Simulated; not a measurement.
# Palladium, diamond: r²SCAN0 after r²SCAN, part 2 of 2

Aim: see what exact exchange does to the levels, and what it costs. Spin polarisation is left out. The geometry was relaxed under r²SCAN beforehand and is kept. Exact exchange is dear, so the k-mesh is coarse, and r²SCAN is run on the same mesh for comparison.

Plane waves with PAW, scalar-relativistic. Earlier steps stand in the parts before.

## (5) What came out

What follows sums up all 2 parts.

| quantity | value |
| --- | --- |
| r²SCAN: gap | none (levels filled in part) |
| r²SCAN0: gap | none (levels filled in part) |
| r²SCAN0: SCF cycles, exchange loops | 46, 4 |
| r²SCAN0: CPU time over that of r²SCAN | 11 |

In words: Both r²SCAN and r²SCAN0 leave levels filled in part. r²SCAN0 cost 11 times the CPU time of r²SCAN. r²SCAN0 needed 4 outer loops of the exchange operator. Absolute energies differ from functional to functional, by eV per atom at times, and say nothing by themselves.

Timing: of two timed runs behind this (inputs of 2 atoms), the shorter took 1.2 s of wall time and the longer 9.3 s, on 4 threads of Arm Neoverse V2. The hosts were shared, so the times are rough. The program was a development build.
